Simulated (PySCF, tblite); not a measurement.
# C₃H₈AsNSi: geometry, infrared bands and NMR shifts

Wanted: the infrared bands and NMR shifts of C₃H₈AsNSi (`C[AsH][C@H]([SiH3])C#N`), by calculation.

Computed with tblite 0.8.0 and PySCF 2.14.0, with density-fitted response routines of our own, on a single molecule in the gas phase. Atoms count from 0, in the outputs and in this text.

**1. Starting geometry**

14 atoms, charge 0, multiplicity 1; geometry from: force field or distance geometry start.

Bonds of the start (Å): C0–As1 1.94, As1–C2 1.94, C2–Si3 1.87, C2–C4 1.47, C4–N5 1.16, C0–H6 1.12, C0–H7 1.11, C0–H8 1.10, As1–H9 1.58, C2–H10 1.10, Si3–H11 1.49, Si3–H12 1.48, Si3–H13 1.45.

**2. Geometry optimisation with GFN2-xTB**

The job: settings as JSON, then the geometry in Å.

```
{"job": {"kind": "relax", "xc": "GFN2-xTB", "basis": "xTB"}, "charge": 0, "multiplicity": 1}
C     -2.459700    -0.790300    -0.337100
As    -0.688500    -0.765700     0.448200
C      0.577200     0.438400    -0.404700
Si     2.305700    -0.149500    -0.012800
C      0.457600     1.787600     0.166500
N      0.363500     2.864700     0.597400
H     -3.204900    -0.675800     0.494700
H     -2.618400    -1.822800    -0.715600
H     -2.631800    -0.032900    -1.110900
H     -0.718300    -0.586600     2.018000
H      0.453800     0.535600    -1.491200
H      2.723600     0.596900     1.204200
H      2.280300    -1.607600     0.251700
H      3.159400     0.207500    -1.130700
```

Run with:

```console
> OMP_NUM_THREADS=1 python probes_run.py task.json out
```

This one command runs all jobs of the session in turn.

The log of the run:

```text
step      E/eV     max force
  0    -473.95932    3.831
  1    -474.31201    3.826
  2    -474.15459    9.912
  3    -474.64784    1.024
  4    -474.72300    0.948
  5    -474.83043    1.038
  6    -474.86506    0.846
  7    -474.94694    0.624
  8    -474.97938    0.560
  9    -475.00329    0.478
 10    -475.02080    0.357
 11    -475.03641    0.408
 12    -475.04831    0.420
 13    -475.05987    0.381
 14    -475.07354    0.337
 15    -475.08914    0.400
 16    -475.10340    0.369
 17    -475.11528    0.341
 18    -475.12643    0.272
 19    -475.13845    0.289
 20    -475.15210    0.296
 21    -475.16654    0.422
 22    -475.17955    0.429
 23    -475.19156    0.319
 24    -475.20187    0.244
 25    -475.20817    0.208
 26    -475.21285    0.252
 27    -475.21779    0.229
 28    -475.22299    0.209
 29    -475.22815    0.211
 30    -475.23232    0.185
 31    -475.23589    0.220
 32    -475.23914    0.182
 33    -475.24159    0.125
 34    -475.24339    0.138
 35    -475.24547    0.126
 36    -475.24768    0.118
 37    -475.25069    0.147
 38    -475.25416    0.160
 39    -475.25821    0.201
 40    -475.26236    0.179
 41    -475.26567    0.112
 42    -475.26787    0.118
 43    -475.26983    0.109
 44    -475.27233    0.159
 45    -475.27558    0.165
 46    -475.27857    0.223
 47    -475.28084    0.203
 48    -475.28218    0.126
 49    -475.28406    0.091
 50    -475.28621    0.114
 51    -475.28948    0.172
 52    -475.29288    0.200
 53    -475.29704    0.199
 54    -475.30272    0.206
 55    -475.31105    0.199
 56    -475.31931    0.233
 57    -475.30771    0.587
 58    -475.32480    0.121
 59    -475.32621    0.123
 60    -475.32909    0.182
 61    -475.33090    0.131
 62    -475.33710    0.133
 63    -475.33931    0.101
 64    -475.34040    0.079
 65    -475.34077    0.071
 66    -475.34120    0.137
 67    -475.34155    0.051
 68    -475.34192    0.049
 69    -475.34248    0.077
 70    -475.34285    0.089
 71    -475.34317    0.068
 72    -475.34341    0.041
 73    -475.34366    0.039
 74    -475.34393    0.062
 75    -475.34422    0.083
 76    -475.34448    0.065
 77    -475.34472    0.040
 78    -475.34494    0.040
 79    -475.34517    0.042
 80    -475.34539    0.038
 81    -475.34561    0.039
 82    -475.34583    0.035
 83    -475.34605    0.032
 84    -475.34624    0.033
 85    -475.34643    0.033
 86    -475.34664    0.035
 87    -475.34683    0.034
 88    -475.34698    0.031
 89    -475.34709    0.029
 90    -475.34718    0.023
 91    -475.34731    0.034
 92    -475.34750    0.044
 93    -475.34772    0.042
 94    -475.34790    0.027
 95    -475.34802    0.029
 96    -475.34813    0.032
 97    -475.34829    0.043
 98    -475.34857    0.066
 99    -475.34892    0.075
100    -475.34923    0.063
101    -475.34943    0.041
102    -475.34957    0.029
103    -475.34970    0.031
104    -475.34981    0.043
105    -475.34990    0.021
106    -475.34995    0.027
107    -475.35000    0.019
108    -475.35003    0.018
109    -475.35007    0.021
110    -475.35011    0.018
111    -475.35014    0.021
112    -475.35017    0.014
113    -475.35018    0.013
114    -475.35020    0.013
115    -475.35023    0.019
116    -475.35028    0.027
117    -475.35033    0.024
118    -475.35036    0.011
119    -475.35037    0.007
```

Along the way: (not every step is listed) (the energy doesn't fall at every step)

```tsv
step	energy from step 0 (eV)	largest force (eV/Å)
0	0.0000	3.8310
1	-0.3527	3.8258
2	-0.1953	9.9125
3	-0.6885	1.0242
4	-0.7637	0.9484
5	-0.8711	1.0378
6	-0.9057	0.8456
7	-0.9876	0.6241
8	-1.0201	0.5599
18	-1.1671	0.2720
28	-1.2637	0.2087
38	-1.2948	0.1602
48	-1.3229	0.1261
58	-1.3655	0.1210
68	-1.3826	0.0487
78	-1.3856	0.0404
88	-1.3877	0.0306
98	-1.3893	0.0662
108	-1.3907	0.0175
114	-1.3909	0.0127
115	-1.3909	0.0186
116	-1.3910	0.0269
117	-1.3910	0.0242
118	-1.3910	0.0109
119	-1.3911	0.0066
```

Distances of close pairs at the start and the end, largest changes first:

```tsv
bond	before (Å)	after (Å)	change (Å)
As1–H9	1.580	1.506	-0.074
As1–C2	1.944	2.013	+0.069
C2–C4	1.470	1.416	-0.054
C2–Si3	1.867	1.918	+0.051
C0–As1	1.938	1.972	+0.034
C0–H6	1.123	1.090	-0.033
Si3–H11	1.488	1.465	-0.023
C0–H7	1.111	1.092	-0.019
```

The final coordinates are the input of the step that follows.

**3. Harmonic vibrations with GFN2-xTB**

The job: settings as JSON, then the geometry in Å.

```
{"job": {"kind": "ir", "xc": "GFN2-xTB", "basis": "xTB"}, "charge": 0, "multiplicity": 1}
C     -2.367252    -0.476487    -0.054413
As    -0.635885    -1.171348     0.583259
C      0.567556     0.033152    -0.491020
Si     2.387657    -0.102478     0.099785
C      0.105408     1.365743    -0.370372
N     -0.289081     2.432741    -0.218188
H     -3.166273    -0.827130     0.598524
H     -2.565999    -0.852248    -1.059908
H     -2.377884     0.612150    -0.075285
H     -0.594735    -0.294877     1.807022
H      0.496399    -0.285411    -1.536903
H      2.463831     0.299837     1.505993
H      2.772799    -1.509154    -0.067176
H      3.202781     0.775039    -0.743484
```

The log of the run:

```text
mode    cm-1     km/mol
  1      49.3      2.55
  2      95.4      0.16
  3     119.2      2.18
  4     121.7      5.57
  5     151.9      1.69
  6     181.5      3.55
  7     204.3      0.17
  8     395.3      6.59
  9     448.3      4.68
 10     488.9      4.94
 11     545.3     48.34
 12     569.1     55.61
 13     586.5     92.22
 14     667.2      5.12
 15     744.4    117.15
 16     750.6     16.95
 17     759.5    123.78
 18     766.9    165.72
 19     778.4    433.41
 20     813.5     61.76
 21     895.7     69.63
 22    1009.1     55.02
 23    1041.6     25.92
 24    1155.2     71.59
 25    1310.6      1.80
 26    1449.8      1.76
 27    1456.9      2.26
 28    1911.8    653.50
 29    2229.6    225.81
 30    2259.0    225.57
 31    2264.7    385.05
 32    2364.7    332.88
 33    2891.9     35.07
 34    2965.2     35.40
 35    2986.4     29.07
 36    2993.5     10.23
```

Which atoms move in the most intense modes:

```tsv
cm⁻¹	km/mol	atoms
760	123.8	H12 43 %, H13 21 %, C2 13 %
767	165.7	H11 51 %, H13 38 %
778	433.4	H12 31 %, H13 30 %, H11 25 %
1912	653.5	H9 99 %
2230	225.8	H12 95 %
2259	225.6	H11 77 %, H13 19 %
2265	385.1	H13 77 %, H11 19 %
2365	332.9	C4 60 %, N5 39 %
```

**4. NMR shieldings: PBE0/pcSseg-1**

The job, as its differences from that of step 3:

```diff
@@ -1,2 +1,2 @@
-{"job": {"kind": "ir", "xc": "GFN2-xTB", "basis": "xTB"}, "charge": 0, "multiplicity": 1}
+{"job": {"kind": "nmr", "xc": "PBE0", "basis": "pcSseg-1"}, "charge": 0, "multiplicity": 1}
 C     -2.367252    -0.476487    -0.054413
```

Method: GIAO PBE0/pcSseg-1 NMR shielding, non-relativistic, gas phase.

The log of the run:

```text
coarse grid: 54184 points
cycle   1  E = -2698.2845151894  dE = -3.978e-01  |g| = 8.246e-01  |ddm| = 3.511e+00
cycle   2  E = -2698.1434086351  dE =  1.411e-01  |g| = 1.052e+00  |ddm| = 1.311e+00
cycle   3  E = -2698.3207523441  dE = -1.773e-01  |g| = 4.030e-01  |ddm| = 1.091e+00
cycle   4  E = -2698.3541324012  dE = -3.338e-02  |g| = 8.683e-02  |ddm| = 3.020e-01
cycle   5  E = -2698.3555013941  dE = -1.369e-03  |g| = 1.647e-02  |ddm| = 9.109e-02
cycle   6  E = -2698.3555804691  dE = -7.908e-05  |g| = 3.050e-03  |ddm| = 2.112e-02
cycle   7  E = -2698.3555822032  dE = -1.734e-06  |g| = 9.115e-04  |ddm| = 3.105e-03
final grid: 112592 points
cycle   8  E = -2698.3555898562  dE =  6.399e-08  |g| = 1.198e-03  |ddm| = 2.695e-03
cycle   9  E = -2698.3555893819  dE =  4.742e-07  |g| = 1.933e-03  |ddm| = 2.662e-03
cycle  10  E = -2698.3555901048  dE = -7.229e-07  |g| = 4.636e-04  |ddm| = 1.625e-03
cycle  11  E = -2698.3555901510  dE = -4.628e-08  |g| = 2.943e-05  |ddm| = 3.695e-04
cycle  12  E = -2698.3555901513  dE = -2.183e-10  |g| = 1.002e-05  |ddm| = 4.233e-05
converged SCF energy = -2698.3555901513

GIAO shielding tensors (ppm)
atom      isotropic    diamagn.    paramagn.     s11        s22        s33       span
  0 C      179.006     248.868     -69.861    162.082    183.689    191.248     29.166
  1 As    1439.695    2875.134   -1435.439   1274.055   1383.249   1661.781    387.726
  2 C      185.260     254.842     -69.582    178.179    182.227    195.374     17.195
  3 Si     411.992     878.540    -466.548    382.888    394.645    458.441     75.553
  4 C       61.580     262.100    -200.520    -59.859    -49.738    294.337    354.196
  5 N      -28.687     341.343    -370.031   -191.345   -167.608    272.891    464.236
  6 H       30.579      28.504       2.075     25.040     26.895     39.802     14.762
  7 H       30.651      29.672       0.979     25.865     27.339     38.748     12.883
  8 H       29.235      30.952      -1.717     23.402     28.575     35.728     12.326
  9 H       27.763      31.127      -3.364     21.560     24.387     37.343     15.784
 10 H       30.389      31.356      -0.966     26.445     27.172     37.552     11.107
 11 H       27.630      28.439      -0.809     23.870     26.516     32.505      8.635
 12 H       27.585      28.295      -0.711     23.680     25.978     33.096      9.417
 13 H       27.269      27.614      -0.346     23.389     25.150     33.267      9.877
```

Wall time 22 s (1 thread of Intel Xeon 6975P-C, shared host); peak memory 0.74 GiB.

Shifts follow as δ = σ(reference) − σ, with reference shieldings (ppm) from runs at the same level and on the same kind of geometry: 1H TMS 31.72, 13C TMS 186.9, 29Si TMS 349.2, 15N NH3 267.7, 75As AsH3 1989. The references are single molecules in the gas phase, so shifts against H2O, NH3, PH3, H3PO4 or CFCl3 are not on the usual liquid scales and can be off by tens of ppm. Shifts against hydride references such as AlH4− lie on their own scale. Atoms listed in one row are averaged.

```tsv
atoms	environment	σ (ppm)	δ (ppm)
C4	nitrile carbon	61.6	125.3
C0	methyl carbon bonded to As	179.0	7.9
C2	sp3 CH bonded to As and Si, α to a nitrile	185.3	1.7
H11, H12, H13	hydrogen on a silicon bonded to C	27.49	4.22
H9	hydrogen on an arsenic bonded to 2 C	27.76	3.95
H6, H7, H8	hydrogen on a methyl carbon bonded to As	30.16	1.56
H10	hydrogen on an sp3 CH bonded to As and Si, α to a nitrile	30.39	1.33
As1	arsenic bonded to 2 C, H	1440	549
Si3	silicon bonded to C, 3 H	412.0	-62.8
N5	nitrile nitrogen	-28.7	296.4
```

The run also stored atomic charges by several schemes (e):

```tsv
atoms	Mulliken	IAO	Hirshfeld	ESP fit
C0	-0.43	-0.61	-0.17	-0.03
As1	0.11	0.40	0.21	-0.14
C2	-0.68	-0.59	-0.14	-0.42
Si3	0.57	0.63	0.33	0.34
C4	0.13	0.13	0.06	0.37
N5	-0.26	-0.28	-0.24	-0.46
```

Mayer bond orders: C0–As1 1.05, As1–C2 0.92, C2–Si3 0.80, C2–C4 0.99, C4–N5 2.99.

The fields below are evaluated on a grid from the run's orbitals.

Frontier orbitals at PBE0/pcSseg-1, with the share of their density that lies nearest to each atom:

```tsv
orbital	energy (eV)	lies on
HOMO	-7.51	As1 59 %; H9 9 %; N5 9 %
LUMO	-0.35	As1 33 %; C2 11 %; H9 9 %
```

ELF in a plane through or near 6 of the atoms.

Ten even steps from '0' (0.00) to '9' (1.00):
```
0000000000000000000000000000
0000000000000000000000000000
0000000000001332100000000000
0000000000035777510000000000
0000000000146788630000000000
0000000000257777520000000000
0000377200367687400231000000
0003999820151926207996000000
0004999942368873039996100000
0002798201875651148984210000
0000131473687873476169971000
0000012140455523258699992000
0000037874103325615479981000
0000048985005752254003310000
0000037872006999885000000000
0000001210005899984000000000
0000000000001678751000000000
0000000000000000000000000000
0000000000000000000000000000
0000000000000000000000000000
```
The map spans 11.7 Å across and 9.9 Å up, centred on the molecule. Atoms in the plane (x, y in Å): C0 (2.4, -0.3), As1 (0.7, -1.3), Si3 (-2.4, -0.3), C4 (-0.2, 1.4), H6 (3.2, -0.8), H8 (2.3, 0.8).

log10 of the density (e/Å³) in the same plane.

Values, 10 rows by 14 columns:
```
-4.0 -4.0 -4.0 -4.0 -4.0 -4.0 -4.0 -4.0 -4.0 -4.0 -4.0 -4.0 -4.0 -4.0
-4.0 -4.0 -4.0 -4.0 -4.0 -2.9 -2.0 -1.8 -2.2 -3.5 -4.0 -4.0 -4.0 -4.0
-4.0 -4.0 -3.6 -3.3 -3.0 -1.8 -0.6 -0.2 -1.0 -2.3 -3.6 -4.0 -4.0 -4.0
-4.0 -3.2 -2.3 -1.8 -2.0 -1.2  0.1  0.4 -0.8 -1.7 -1.9 -2.8 -3.9 -4.0
-3.9 -2.6 -1.3 -0.4 -0.6 -0.6  0.1 -0.1 -1.1 -0.2 -0.2 -1.6 -2.7 -4.0
-4.0 -2.8 -1.5 -0.6  1.9 -0.3 -0.1 -0.2 -0.3  0.1  0.3 -0.6 -2.1 -3.7
-4.0 -3.2 -2.0 -0.8 -0.4 -1.0 -0.8  0.6  1.6 -0.4 -0.5 -0.9 -2.3 -3.9
-4.0 -3.6 -2.6 -1.6 -1.4 -1.9 -1.3 -0.6 -0.4 -1.2 -2.1 -2.6 -3.6 -4.0
-4.0 -4.0 -3.5 -2.9 -2.8 -2.9 -2.3 -1.8 -1.8 -2.3 -3.2 -4.0 -4.0 -4.0
-4.0 -4.0 -4.0 -4.0 -4.0 -4.0 -3.8 -3.4 -3.4 -3.7 -4.0 -4.0 -4.0 -4.0
```
The map spans 11.7 Å across and 9.9 Å up, centred on the molecule. Atoms in the plane (x, y in Å): C0 (2.4, -0.3), As1 (0.7, -1.3), Si3 (-2.4, -0.3), C4 (-0.2, 1.4), H6 (3.2, -0.8), H8 (2.3, 0.8).

On the surface of density 0.002 e/bohr³ the electrostatic potential runs from -1.84 V near N5 to 1.46 V near H10.

**5. Summary of results**

```
                                                              quantity                       value
                             strongest single infrared mode (GFN2-xTB)       1912 cm⁻¹, 654 km/mol
                                          zero-point energy (GFN2-xTB)               57.8 kcal/mol
                                13C shifts against TMS (PBE0/pcSseg-1)         125.3, 7.9, 1.7 ppm
1H shifts against TMS (PBE0/pcSseg-1, means over atoms taken as alike)  4.22, 3.95, 1.56, 1.33 ppm
                              75As shifts against AsH3 (PBE0/pcSseg-1)                     549 ppm
                               29Si shifts against TMS (PBE0/pcSseg-1)                   -62.8 ppm
                                15N shifts against NH3 (PBE0/pcSseg-1)                   296.4 ppm
                                 surface potential, least and greatest          -1.84 V and 1.46 V
```

What this shows: Over 119 steps the energy fell by 1.391 eV; of the close pairs, As1–H9 changed most, 1.580 to 1.506 Å. All 36 modes are real, so the xTB geometry is a minimum. The strongest single mode, at 1912 cm⁻¹, moves mainly H9. Unscaled tight-binding wavenumbers are off by several per cent, some by more. Its intensities can rank the bands wrongly. C4 (nitrile carbon) lies farthest downfield among carbon, at 125.3 ppm; this is the usual window of a C≡N carbon, which has no attached hydrogen. At PBE0/pcSseg-1: The largest span, 464 ppm, is at N5, where the paramagnetic term is -370 ppm. By nearest atom (PBE0/pcSseg-1), the HOMO sits on As1 59 %; H9 9 % and the LUMO on As1 33 %; C2 11 %. Spin-orbit coupling is left out, which matters for shieldings and couplings at and beside the heavy atoms.
